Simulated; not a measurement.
# GaSiHO (singlet): the correlation ladder at a displaced geometry (v1), cc-pVDZ

An exercise on one series of results from a longer session: the logs are not shown, and one member is left open.

Computed with an electronic-structure code, Gaussian basis. Level: cc-pVDZ, core rule «outside noble gas», up to 20 orbitals frozen.

The runs, in order: UHF; CCSD(T) on RHF; CCSD(T) on UHF; BCCD(T) on RHF; CISD; CCSDT(Q) on RHF; CCSDT(Q) on UHF; CASSCF and MRCISD+Q, 8 electrons in 8 orbitals; CASSCF and NEVPT4(SD), 8 electrons in 8 orbitals; CASSCF and NEVPT2, 8 electrons in 8 orbitals.

23 further runs of the same task are left out: 2 for a known fault of the program, 15 that didn't finish, 6 set aside as unsound or not needed.

**The geometry**

The geometry is a PBE0/def2-TZVP stationary point (not a proven minimum) with its atoms shifted at random (size 0.040 Å). No spin-orbit coupling is included. The filled d shell of Ga may be among the frozen orbitals whatever the setting's name suggests; the logs give the count.

4 atoms, charge 0, spin multiplicity 1.

Atoms are counted from 1 here; the program's logs count them from 0.

Bond lengths: O1–Ga2 1.741 Å, O1–H4 0.927 Å, Ga2–Si3 2.379 Å. Angles: Ga2–O1–H4 176.1°, O1–Ga2–Si3 177.7°.

Set-up of the first run:

Input file in.yaml:

```yaml
crystal:
  periodic: [false, false, false]
  atoms:
    - {symbol: O, position_ang: [0.002337, -0.001845, 1.233496]}
    - {symbol: Ga, position_ang: [0.001504, -0.017987, -0.507357]}
    - {symbol: Si, position_ang: [0.049468, 0.041323, -2.885170]}
    - {symbol: H, position_ang: [-0.053309, -0.021491, 2.159032]}
basis:
  gaussian: {orbitals: cc-pVDZ}
magnetization: {spin_polarized: true, initial_magnetization: 0}
hamiltonian: {xc: hf}
output: {orbitals: {seedname: orbitals}}
```

Started as:

```console
$ dft run in.yaml --threads 1 --pin off --events-out ev --progress --plain --max-ram 2393MiB
```

Among the steps run: UHF; CCSD(T) on RHF; CCSD(T) on UHF; BCCD(T) on RHF; CISD; CCSDT(Q) on RHF; CCSDT(Q) on UHF; CASSCF and MRCISD+Q, 8 electrons in 8 orbitals; CASSCF and NEVPT4(SD), 8 electrons in 8 orbitals; CASSCF and NEVPT2, 8 electrons in 8 orbitals.

One of the session's tables, all rows but one given; the rest of the session is left out.

```
   method  from RCCSDT(Q) (meV)
      RHF                     ?
      UHF               +8782.1
     RMP2               +1361.2
     UMP2                +717.3
    RCCSD                +535.1
    UCCSD                 -62.7
 RCCSD(T)                +222.4
 UCCSD(T)                -380.2
  BCCD(T)                +218.8
   RCCSDT                 +96.7
   UCCSDT                -598.4
RCCSDT(Q)                     0
UCCSDT(Q)                -700.9
```

**Question.** Estimate the row for RHF.

The run gave: from RCCSDT(Q) (meV): +9806.8. In the column «from RCCSDT(Q) (meV)» it is the highest.

Not comparable, so not listed: CISD (they don't share determinant, frozen orbitals or solution with the rows shown, or repeat one).

Limits of these values: The determinant is far from a pure spin state, so its energy mixes those of several spin states (harmless only where they are near-degenerate, as at dissociation). The report flags that the cluster equations may have other roots. Left out of the table: CASSCF frontier, NEVPT2 frontier, NEVPT4(SD) frontier, MRCISD frontier, MRCISD+Q frontier (the active space lost an orbital or holds another state than full CI finds). The program flags RCCSD(T), UCCSD(T), RCCSDT(Q), UCCSDT(Q) as in doubt, so the zero of the table is itself unsure. Warnings: restricted reference is unstable; spin contamination; large T1 diagnostic. Restricted and unrestricted rows rest on different reference determinants; where their highest levels disagree by more than a few hundredths of an eV, they describe different states and don't form one ladder. Warnings in the runs' records: passed over end, large orbital response.

Cost: 10 timed runs behind this (inputs of 4 atoms) needed 14 s to 8.6 min of wall time each (median 2.2 min), on one thread of Arm Neoverse N1. Of these: BCCD(T)/cc-pVDZ, 24 s; CCSD(T)/cc-pVDZ (2 runs), 31 s to 1.8 min each; CCSDT(Q)/cc-pVDZ (2 runs), 2.7 to 8.6 min each. This isn't a like-for-like benchmark. The hosts were shared, and the program was a development build.
